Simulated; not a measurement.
# A spherical quantum dot from 29 to 33 electrons

Which level does each new electron take in a parabolic well with ω = 0.209 hartree*, with a point charge of +1 at the centre, and at which counts is the dot hardest to charge further? Each count tries a few candidate levels and keeps the lowest.

Method: non-relativistic spin-polarised Kohn-Sham, PBE, spherically averaged shells; computed with a radial solver, version 2.

### 1 The model

| Quantity | Value |
| --- | --- |
| well | a parabolic well with ω = 0.209 hartree*, with a point charge of +1 at the centre |
| functional | PBE |
| levels | named by radial order: 1s, 1p, 1d, 2s, 1f and so on |
| units | effective atomic units, hartree* and bohr* |
| configuration carried in | 1s2 1p6 1d10 2s2 1f(up 7, down 1) (N = 28, energy 75.250884) |

Each count now gets its runs.

### 2 29 electrons

Candidate: add 1f down. Settings:

```ini
kind = parabolic
xc = PBE
omega = 0.209  # hartree
z = 1  # e
electrons = 29
background = 0  # e
configuration = 1s2 1p6 1d10 2s2 1f(up 7, down 2)
```

Started as:

```sh
$ python run_model.py task.json out
```

task.json names the series; the program runs every candidate in turn, and a move starts from the lowest state found so far. In the records, mag is the spin moment and err the last SCF error; their hartree and bohr are effective units.

Main fields of the result record, rounded:

```text
{
  "status": "converged",
  "energy_total [hartree]": 80.0197299,
  "energy_kinetic [hartree]": 4.44926,
  "energy_external [hartree]": 22.32361,
  "energy_hartree [hartree]": 58.92551,
  "energy_xc [hartree]": -5.678648,
  "energy_background [hartree]": 0.0,
  "orbitals [level, occupation, hartree, mean radius in bohr]": [
    ["1s up", 1, 4.55955, 2.57597],
    ["1p up", 3, 4.67299, 6.12034],
    ["1d up", 5, 4.73392, 6.79121],
    ["2s up", 1, 4.67708, 5.79703],
    ["1f up", 7, 4.80507, 7.24884],
    ["1s down", 1, 4.55737, 2.4895],
    ["1p down", 3, 4.68393, 5.89128],
    ["1d down", 5, 4.74966, 6.66524],
    ["2s down", 1, 4.69038, 5.72148],
    ["1f down", 2, 4.82357, 7.18206]
  ],
  "r2_mean [bohr^2]": 44.71429,
  "mag [bohr magneton]": 5,
  "err": 1.4e-09
}
```

Candidate: add 2p up. Changed: configuration = 1s2 1p6 1d10 2s2 1f(up 7, down 1) 2p(up 1, down 0).

Result:

```text
{
  "status": "converged",
  "energy_total [hartree]": 80.0381132,
  "energy_kinetic [hartree]": 4.447444,
  "energy_external [hartree]": 22.31868,
  "energy_hartree [hartree]": 58.9432,
  "energy_xc [hartree]": -5.671204,
  "energy_background [hartree]": 0.0,
  "orbitals [level, occupation, hartree, mean radius in bohr]": [
    ["1s up", 1, 4.57116, 2.86406],
    ["1p up", 3, 4.67058, 6.16296],
    ["1d up", 5, 4.73067, 6.81831],
    ["2s up", 1, 4.67962, 5.6705],
    ["1f up", 7, 4.80124, 7.26747],
    ["2p up", 1, 4.84193, 5.73858],
    ["1s down", 1, 4.57919, 2.66942],
    ["1p down", 3, 4.68889, 6.02606],
    ["1d down", 5, 4.7518, 6.70048],
    ["2s down", 1, 4.69572, 5.61383],
    ["1f down", 1, 4.82494, 7.18304]
  ],
  "r2_mean [bohr^2]": 44.72047,
  "mag [bohr magneton]": 7,
  "err": 1.1e-09
}
```

Candidate: add 2p down. Changed: configuration = 1s2 1p6 1d10 2s2 1f(up 7, down 1) 2p(up 0, down 1).

Result:

```text
{
  "status": "converged",
  "energy_total [hartree]": 80.0469677,
  "energy_kinetic [hartree]": 4.452762,
  "energy_external [hartree]": 22.32334,
  "energy_hartree [hartree]": 58.93754,
  "energy_xc [hartree]": -5.66667,
  "energy_background [hartree]": 0.0,
  "orbitals [level, occupation, hartree, mean radius in bohr]": [
    ["1s up", 1, 4.5805, 2.87575],
    ["1p up", 3, 4.67387, 6.25919],
    ["1d up", 5, 4.7321, 6.83273],
    ["2s up", 1, 4.67992, 5.58921],
    ["1f up", 7, 4.80236, 7.25641],
    ["1s down", 1, 4.57015, 2.70416],
    ["1p down", 3, 4.68434, 5.91708],
    ["1d down", 5, 4.74951, 6.68696],
    ["2s down", 1, 4.6953, 5.6524],
    ["1f down", 1, 4.82293, 7.20192],
    ["2p down", 1, 4.85063, 5.846]
  ],
  "r2_mean [bohr^2]": 44.72894,
  "mag [bohr magneton]": 5,
  "err": 1.4e-09
}
```

Candidate: move 1f down to 2p up: the same state as a run above.

Candidate: move 1f down to 2p down: the same state as a run above.

Candidate: move 1f up to 1f down. Changed: configuration = 1s2 1p6 1d10 2s2 1f(up 6, down 3).

Result:

```text
{
  "status": "converged",
  "energy_total [hartree]": 80.0344563,
  "energy_kinetic [hartree]": 4.446364,
  "energy_external [hartree]": 22.32995,
  "energy_hartree [hartree]": 58.9199,
  "energy_xc [hartree]": -5.661757,
  "energy_background [hartree]": 0.0,
  "orbitals [level, occupation, hartree, mean radius in bohr]": [
    ["1s up", 1, 4.55844, 2.55053],
    ["1p up", 3, 4.67485, 6.07891],
    ["1d up", 5, 4.73662, 6.77073],
    ["2s up", 1, 4.67921, 5.79344],
    ["1f up", 6, 4.80821, 7.23919],
    ["1s down", 1, 4.55714, 2.49968],
    ["1p down", 3, 4.68138, 5.94292],
    ["1d down", 5, 4.74599, 6.6964],
    ["2s down", 1, 4.68714, 5.74857],
    ["1f down", 3, 4.8192, 7.1999]
  ],
  "r2_mean [bohr^2]": 44.72288,
  "mag [bohr magneton]": 3,
  "err": 1.3e-09
}
```

| candidate | configuration | above the lowest (hartree*) |
| --- | --- | --- |
| add 1f down | 1s2 1p6 1d10 2s2 1f(up 7, down 2) | lowest |
| add 2p up | 1s2 1p6 1d10 2s2 1f(up 7, down 1) 2p(up 1, down 0) | 0.0184 |
| add 2p down | 1s2 1p6 1d10 2s2 1f(up 7, down 1) 2p(up 0, down 1) | 0.0272 |
| move 1f down to 2p up | 1s2 1p6 1d10 2s2 1f(up 7, down 1) 2p(up 1, down 0) | 0.0184 |
| move 1f down to 2p down | 1s2 1p6 1d10 2s2 1f(up 7, down 1) 2p(up 0, down 1) | 0.0272 |
| move 1f up to 1f down | 1s2 1p6 1d10 2s2 1f(up 6, down 3) | 0.0147 |

Kept: 1s2 1p6 1d10 2s2 1f(up 7, down 2).

### 3 N = 30

Candidate: add 1f down. Settings:

```ini
kind = parabolic
xc = PBE
omega = 0.209  # hartree
z = 1  # e
electrons = 30
background = 0  # e
configuration = 1s2 1p6 1d10 2s2 1f(up 7, down 3)
```

Main fields of the result record, rounded:

```text
{
  "status": "converged",
  "energy_total [hartree]": 84.8977999,
  "energy_kinetic [hartree]": 4.575865,
  "energy_external [hartree]": 23.88886,
  "energy_hartree [hartree]": 62.29612,
  "energy_xc [hartree]": -5.863046,
  "energy_background [hartree]": 0.0,
  "orbitals [level, occupation, hartree, mean radius in bohr]": [
    ["1s up", 1, 4.67081, 2.52707],
    ["1p up", 3, 4.78758, 6.13942],
    ["1d up", 5, 4.84813, 6.83784],
    ["2s up", 1, 4.79091, 5.87631],
    ["1f up", 7, 4.91832, 7.30729],
    ["1s down", 1, 4.66905, 2.46695],
    ["1p down", 3, 4.79594, 5.95844],
    ["1d down", 5, 4.86018, 6.74007],
    ["2s down", 1, 4.80114, 5.81018],
    ["1f down", 3, 4.93245, 7.25617]
  ],
  "r2_mean [bohr^2]": 45.78045,
  "mag [bohr magneton]": 4,
  "err": 1.9e-10
}
```

Candidate: add 2p up. Changed: configuration = 1s2 1p6 1d10 2s2 1f(up 7, down 2) 2p(up 1, down 0).

Result:

```text
{
  "status": "converged",
  "energy_total [hartree]": 84.9174129,
  "energy_kinetic [hartree]": 4.574755,
  "energy_external [hartree]": 23.88492,
  "energy_hartree [hartree]": 62.31085,
  "energy_xc [hartree]": -5.853105,
  "energy_background [hartree]": 0.0,
  "orbitals [level, occupation, hartree, mean radius in bohr]": [
    ["1s up", 1, 4.68267, 2.79787],
    ["1p up", 3, 4.78522, 6.18393],
    ["1d up", 5, 4.84491, 6.86585],
    ["2s up", 1, 4.79314, 5.76766],
    ["1f up", 7, 4.91451, 7.3264],
    ["2p up", 1, 4.95191, 5.78424],
    ["1s down", 1, 4.69078, 2.64214],
    ["1p down", 3, 4.80058, 6.09682],
    ["1d down", 5, 4.86204, 6.77595],
    ["2s down", 1, 4.80607, 5.70937],
    ["1f down", 2, 4.93355, 7.25742]
  ],
  "r2_mean [bohr^2]": 45.78781,
  "mag [bohr magneton]": 6,
  "err": 1.5e-09
}
```

Candidate: add 2p down. Changed: configuration = 1s2 1p6 1d10 2s2 1f(up 7, down 2) 2p(up 0, down 1).

Result:

```text
{
  "status": "converged",
  "energy_total [hartree]": 84.9243738,
  "energy_kinetic [hartree]": 4.579148,
  "energy_external [hartree]": 23.88858,
  "energy_hartree [hartree]": 62.30642,
  "energy_xc [hartree]": -5.849771,
  "energy_background [hartree]": 0.0,
  "orbitals [level, occupation, hartree, mean radius in bohr]": [
    ["1s up", 1, 4.69203, 2.79574],
    ["1p up", 3, 4.78862, 6.28712],
    ["1d up", 5, 4.84636, 6.88193],
    ["2s up", 1, 4.79337, 5.7021],
    ["1f up", 7, 4.91562, 7.31546],
    ["1s down", 1, 4.68178, 2.67995],
    ["1p down", 3, 4.79618, 5.98224],
    ["1d down", 5, 4.85993, 6.75994],
    ["2s down", 1, 4.80575, 5.74171],
    ["1f down", 2, 4.93177, 7.27428],
    ["2p down", 1, 4.95879, 5.87296]
  ],
  "r2_mean [bohr^2]": 45.79435,
  "mag [bohr magneton]": 4,
  "err": 1.4e-09
}
```

Candidate: move 1f down to 2p up: the same state as a run above.

Candidate: move 1f down to 2p down: the same state as a run above.

Candidate: move 1f up to 1f down. Changed: configuration = 1s2 1p6 1d10 2s2 1f(up 6, down 4).

Result:

```text
{
  "status": "converged",
  "energy_total [hartree]": 84.9083625,
  "energy_kinetic [hartree]": 4.573805,
  "energy_external [hartree]": 23.89338,
  "energy_hartree [hartree]": 62.29213,
  "energy_xc [hartree]": -5.850961,
  "energy_background [hartree]": 0.0,
  "orbitals [level, occupation, hartree, mean radius in bohr]": [
    ["1s up", 1, 4.6699, 2.50683],
    ["1p up", 3, 4.78944, 6.09738],
    ["1d up", 5, 4.85083, 6.8168],
    ["2s up", 1, 4.79311, 5.86747],
    ["1f up", 6, 4.92146, 7.29714],
    ["1s down", 1, 4.66903, 2.47719],
    ["1p down", 3, 4.7936, 6.00756],
    ["1d down", 5, 4.85682, 6.7685],
    ["2s down", 1, 4.7982, 5.83469],
    ["1f down", 4, 4.92848, 7.27194]
  ],
  "r2_mean [bohr^2]": 45.78643,
  "mag [bohr magneton]": 2,
  "err": 3.5e-10
}
```

| candidate | configuration | above the lowest (hartree*) |
| --- | --- | --- |
| add 1f down | 1s2 1p6 1d10 2s2 1f(up 7, down 3) | lowest |
| add 2p up | 1s2 1p6 1d10 2s2 1f(up 7, down 2) 2p(up 1, down 0) | 0.0196 |
| add 2p down | 1s2 1p6 1d10 2s2 1f(up 7, down 2) 2p(up 0, down 1) | 0.0266 |
| move 1f down to 2p up | 1s2 1p6 1d10 2s2 1f(up 7, down 2) 2p(up 1, down 0) | 0.0196 |
| move 1f down to 2p down | 1s2 1p6 1d10 2s2 1f(up 7, down 2) 2p(up 0, down 1) | 0.0266 |
| move 1f up to 1f down | 1s2 1p6 1d10 2s2 1f(up 6, down 4) | 0.0106 |

Kept: 1s2 1p6 1d10 2s2 1f(up 7, down 3).

From the same record, its empty bound levels (hartree) and its density (bohr, e/bohr³):

```text
empty: [["2p up", 4.9538], ["1g up", 4.9985], ["2d up", 5.0577], ["2p down", 4.959], ["1g down", 5.0138], ["2d down", 5.0636]]
r: [0.2706, 0.9507, 1.631, 2.311, 2.991, 3.671, 4.351, 5.031, 5.711, 6.391, 7.071, 7.752, 8.432, 9.112, 9.792, 10.47, 11.15, 11.83, 12.51, 13.19]
n: [0.2589, 0.07314, 0.0247, 0.01092, 0.007681, 0.008061, 0.009683, 0.0114, 0.01249, 0.0124, 0.01089, 0.008181, 0.005064, 0.002484, 0.0009591, 0.0002976, 7.269e-05, 1.392e-05, 2.08e-06, 2.453e-07]
```

### 4 Electron number 31

Candidate: add 1f down. Settings:

```ini
kind = parabolic
xc = PBE
omega = 0.209  # hartree
z = 1  # e
electrons = 31
background = 0  # e
configuration = 1s2 1p6 1d10 2s2 1f(up 7, down 4)
```

Main fields of the result record, rounded:

```text
{
  "status": "converged",
  "energy_total [hartree]": 89.8843837,
  "energy_kinetic [hartree]": 4.699463,
  "energy_external [hartree]": 25.48992,
  "energy_hartree [hartree]": 65.7455,
  "energy_xc [hartree]": -6.050501,
  "energy_background [hartree]": 0.0,
  "orbitals [level, occupation, hartree, mean radius in bohr]": [
    ["1s up", 1, 4.78102, 2.48475],
    ["1p up", 3, 4.90097, 6.15672],
    ["1d up", 5, 4.96117, 6.88331],
    ["2s up", 1, 4.90368, 5.94803],
    ["1f up", 7, 5.03043, 7.36467],
    ["1s down", 1, 4.77969, 2.44552],
    ["1p down", 3, 4.90696, 6.0221],
    ["1d down", 5, 4.96984, 6.81181],
    ["2s down", 1, 4.91107, 5.89454],
    ["1f down", 4, 5.04059, 7.3278]
  ],
  "r2_mean [bohr^2]": 46.82944,
  "mag [bohr magneton]": 3,
  "err": 7.7e-10
}
```

Candidate: add 2p up. Changed: configuration = 1s2 1p6 1d10 2s2 1f(up 7, down 3) 2p(up 1, down 0).

Result:

```text
{
  "status": "converged",
  "energy_total [hartree]": 89.9049805,
  "energy_kinetic [hartree]": 4.698976,
  "energy_external [hartree]": 25.48684,
  "energy_hartree [hartree]": 65.75753,
  "energy_xc [hartree]": -6.038362,
  "energy_background [hartree]": 0.0,
  "orbitals [level, occupation, hartree, mean radius in bohr]": [
    ["1s up", 1, 4.79309, 2.73967],
    ["1p up", 3, 4.89867, 6.20329],
    ["1d up", 5, 4.95797, 6.91228],
    ["2s up", 1, 4.90563, 5.85596],
    ["1f up", 7, 5.02664, 7.38425],
    ["2p up", 1, 5.06094, 5.83021],
    ["1s down", 1, 4.80132, 2.61544],
    ["1p down", 3, 4.91134, 6.16346],
    ["1d down", 5, 4.97147, 6.84798],
    ["2s down", 1, 4.91564, 5.80065],
    ["1f down", 3, 5.04147, 7.32916]
  ],
  "r2_mean [bohr^2]": 46.83771,
  "mag [bohr magneton]": 5,
  "err": 1.5e-09
}
```

Candidate: add 2p down. Changed: configuration = 1s2 1p6 1d10 2s2 1f(up 7, down 3) 2p(up 0, down 1).

Result:

```text
{
  "status": "converged",
  "energy_total [hartree]": 89.9102589,
  "energy_kinetic [hartree]": 4.70246,
  "energy_external [hartree]": 25.48961,
  "energy_hartree [hartree]": 65.75419,
  "energy_xc [hartree]": -6.036001,
  "energy_background [hartree]": 0.0,
  "orbitals [level, occupation, hartree, mean radius in bohr]": [
    ["1s up", 1, 4.80243, 2.72527],
    ["1p up", 3, 4.90218, 6.31334],
    ["1d up", 5, 4.95944, 6.92998],
    ["2s up", 1, 4.90582, 5.80461],
    ["1f up", 7, 5.02775, 7.37345],
    ["1s down", 1, 4.79235, 2.65605],
    ["1p down", 3, 4.90707, 6.04375],
    ["1d down", 5, 4.96951, 6.82985],
    ["2s down", 1, 4.91539, 5.82729],
    ["1f down", 3, 5.03988, 7.34425],
    ["2p down", 1, 5.06619, 5.90109]
  ],
  "r2_mean [bohr^2]": 46.84258,
  "mag [bohr magneton]": 3,
  "err": 1e-09
}
```

Candidate: move 1f down to 2p up: the same state as a run above.

Candidate: move 1f down to 2p down: the same state as a run above.

Candidate: move 1f up to 1f down. Changed: configuration = 1s2 1p6 1d10 2s2 1f(up 6, down 5).

Result:

```text
{
  "status": "converged",
  "energy_total [hartree]": 89.8911422,
  "energy_kinetic [hartree]": 4.69815,
  "energy_external [hartree]": 25.49281,
  "energy_hartree [hartree]": 65.74297,
  "energy_xc [hartree]": -6.042781,
  "energy_background [hartree]": 0.0,
  "orbitals [level, occupation, hartree, mean radius in bohr]": [
    ["1s up", 1, 4.78029, 2.46867],
    ["1p up", 3, 4.90283, 6.11395],
    ["1d up", 5, 4.96386, 6.86167],
    ["2s up", 1, 4.90592, 5.93484],
    ["1f up", 6, 5.03358, 7.35406],
    ["1s down", 1, 4.77985, 2.45571],
    ["1p down", 3, 4.90482, 6.06928],
    ["1d down", 5, 4.96675, 6.83802],
    ["2s down", 1, 4.90838, 5.91711],
    ["1f down", 5, 5.03695, 7.34188]
  ],
  "r2_mean [bohr^2]": 46.83315,
  "mag [bohr magneton]": 1,
  "err": 1.2e-09
}
```

| candidate | configuration | above the lowest (hartree*) |
| --- | --- | --- |
| add 1f down | 1s2 1p6 1d10 2s2 1f(up 7, down 4) | lowest |
| add 2p up | 1s2 1p6 1d10 2s2 1f(up 7, down 3) 2p(up 1, down 0) | 0.0206 |
| add 2p down | 1s2 1p6 1d10 2s2 1f(up 7, down 3) 2p(up 0, down 1) | 0.0259 |
| move 1f down to 2p up | 1s2 1p6 1d10 2s2 1f(up 7, down 3) 2p(up 1, down 0) | 0.0206 |
| move 1f down to 2p down | 1s2 1p6 1d10 2s2 1f(up 7, down 3) 2p(up 0, down 1) | 0.0259 |
| move 1f up to 1f down | 1s2 1p6 1d10 2s2 1f(up 6, down 5) | 0.00676 |

The series goes on from 1s2 1p6 1d10 2s2 1f(up 7, down 4).

### 5 Electron number 32

Candidate: add 1f down. Settings:

```ini
kind = parabolic
xc = PBE
omega = 0.209  # hartree
z = 1  # e
electrons = 32
background = 0  # e
configuration = 1s2 1p6 1d10 2s2 1f(up 7, down 5)
```

Main fields of the result record, rounded:

```text
{
  "status": "converged",
  "energy_total [hartree]": 94.9787317,
  "energy_kinetic [hartree]": 4.820181,
  "energy_external [hartree]": 27.12662,
  "energy_hartree [hartree]": 69.27254,
  "energy_xc [hartree]": -6.240614,
  "energy_background [hartree]": 0.0,
  "orbitals [level, occupation, hartree, mean radius in bohr]": [
    ["1s up", 1, 4.89021, 2.44797],
    ["1p up", 3, 5.0132, 6.17215],
    ["1d up", 5, 5.07308, 6.92763],
    ["2s up", 1, 5.0154, 6.01315],
    ["1f up", 7, 5.14146, 7.42105],
    ["1s down", 1, 4.88931, 2.42521],
    ["1p down", 3, 5.01703, 6.0828],
    ["1d down", 5, 5.07865, 6.88092],
    ["2s down", 1, 5.02016, 5.97508],
    ["1f down", 5, 5.14797, 7.39729]
  ],
  "r2_mean [bohr^2]": 47.8626,
  "mag [bohr magneton]": 2,
  "err": 1.2e-09
}
```

Candidate: add 2p up. Changed: configuration = 1s2 1p6 1d10 2s2 1f(up 7, down 4) 2p(up 1, down 0).

Result:

```text
{
  "status": "converged",
  "energy_total [hartree]": 95.0001164,
  "energy_kinetic [hartree]": 4.820236,
  "energy_external [hartree]": 27.12428,
  "energy_hartree [hartree]": 69.28212,
  "energy_xc [hartree]": -6.226521,
  "energy_background [hartree]": 0.0,
  "orbitals [level, occupation, hartree, mean radius in bohr]": [
    ["1s up", 1, 4.90246, 2.68828],
    ["1p up", 3, 5.01096, 6.22094],
    ["1d up", 5, 5.06991, 6.95763],
    ["2s up", 1, 5.01711, 5.93648],
    ["1f up", 7, 5.1377, 7.44113],
    ["2p up", 1, 5.16903, 5.87662],
    ["1s down", 1, 4.91083, 2.5895],
    ["1p down", 3, 5.02117, 6.22661],
    ["1d down", 5, 5.08007, 6.91709],
    ["2s down", 1, 5.02441, 5.88807],
    ["1f down", 4, 5.14868, 7.39859]
  ],
  "r2_mean [bohr^2]": 47.87157,
  "mag [bohr magneton]": 4,
  "err": 9.4e-10
}
```

Candidate: add 2p down. Changed: configuration = 1s2 1p6 1d10 2s2 1f(up 7, down 4) 2p(up 0, down 1).

Result:

```text
{
  "status": "converged",
  "energy_total [hartree]": 95.0038845,
  "energy_kinetic [hartree]": 4.82283,
  "energy_external [hartree]": 27.12626,
  "energy_hartree [hartree]": 69.27974,
  "energy_xc [hartree]": -6.22495,
  "energy_background [hartree]": 0.0,
  "orbitals [level, occupation, hartree, mean radius in bohr]": [
    ["1s up", 1, 4.91173, 2.66313],
    ["1p up", 3, 5.01457, 6.33777],
    ["1d up", 5, 5.0714, 6.97689],
    ["2s up", 1, 5.01727, 5.89782],
    ["1f up", 7, 5.1388, 7.43045],
    ["1s down", 1, 4.90188, 2.63261],
    ["1p down", 3, 5.01701, 6.10216],
    ["1d down", 5, 5.07825, 6.89717],
    ["2s down", 1, 5.0242, 5.90955],
    ["1f down", 4, 5.14724, 7.41218],
    ["2p down", 1, 5.17281, 5.93005]
  ],
  "r2_mean [bohr^2]": 47.87499,
  "mag [bohr magneton]": 2,
  "err": 1.6e-09
}
```

Candidate: move 1f down to 2p up: the same state as a run above.

Candidate: move 1f down to 2p down: the same state as a run above.

Candidate: move 1f up to 1f down. Changed: configuration = 1s2 1p6 1d10 2s2 1f(up 6, down 6).

Result:

```text
{
  "status": "converged",
  "energy_total [hartree]": 94.981985,
  "energy_kinetic [hartree]": 4.81955,
  "energy_external [hartree]": 27.12801,
  "energy_hartree [hartree]": 69.27133,
  "energy_xc [hartree]": -6.236902,
  "energy_background [hartree]": 0.0,
  "orbitals [level, occupation, hartree, mean radius in bohr]": [
    ["1s up", 1, 4.88962, 2.43527],
    ["1p up", 3, 5.01505, 6.12851],
    ["1d up", 5, 5.07577, 6.90535],
    ["2s up", 1, 5.01768, 5.99624],
    ["1f up", 6, 5.1446, 7.40998],
    ["1s down", 1, 4.88962, 2.43527],
    ["1p down", 3, 5.01505, 6.12851],
    ["1d down", 5, 5.07577, 6.90535],
    ["2s down", 1, 5.01768, 5.99624],
    ["1f down", 6, 5.1446, 7.40998]
  ],
  "r2_mean [bohr^2]": 47.86433,
  "mag [bohr magneton]": 0,
  "err": 4.3e-10
}
```

| candidate | configuration | above the lowest (hartree*) |
| --- | --- | --- |
| add 1f down | 1s2 1p6 1d10 2s2 1f(up 7, down 5) | lowest |
| add 2p up | 1s2 1p6 1d10 2s2 1f(up 7, down 4) 2p(up 1, down 0) | 0.0214 |
| add 2p down | 1s2 1p6 1d10 2s2 1f(up 7, down 4) 2p(up 0, down 1) | 0.0252 |
| move 1f down to 2p up | 1s2 1p6 1d10 2s2 1f(up 7, down 4) 2p(up 1, down 0) | 0.0214 |
| move 1f down to 2p down | 1s2 1p6 1d10 2s2 1f(up 7, down 4) 2p(up 0, down 1) | 0.0252 |
| move 1f up to 1f down | 1s2 1p6 1d10 2s2 1f(up 6, down 6) | 0.00325 |

Lowest: 1s2 1p6 1d10 2s2 1f(up 7, down 5).

[end of part 1 of 2]
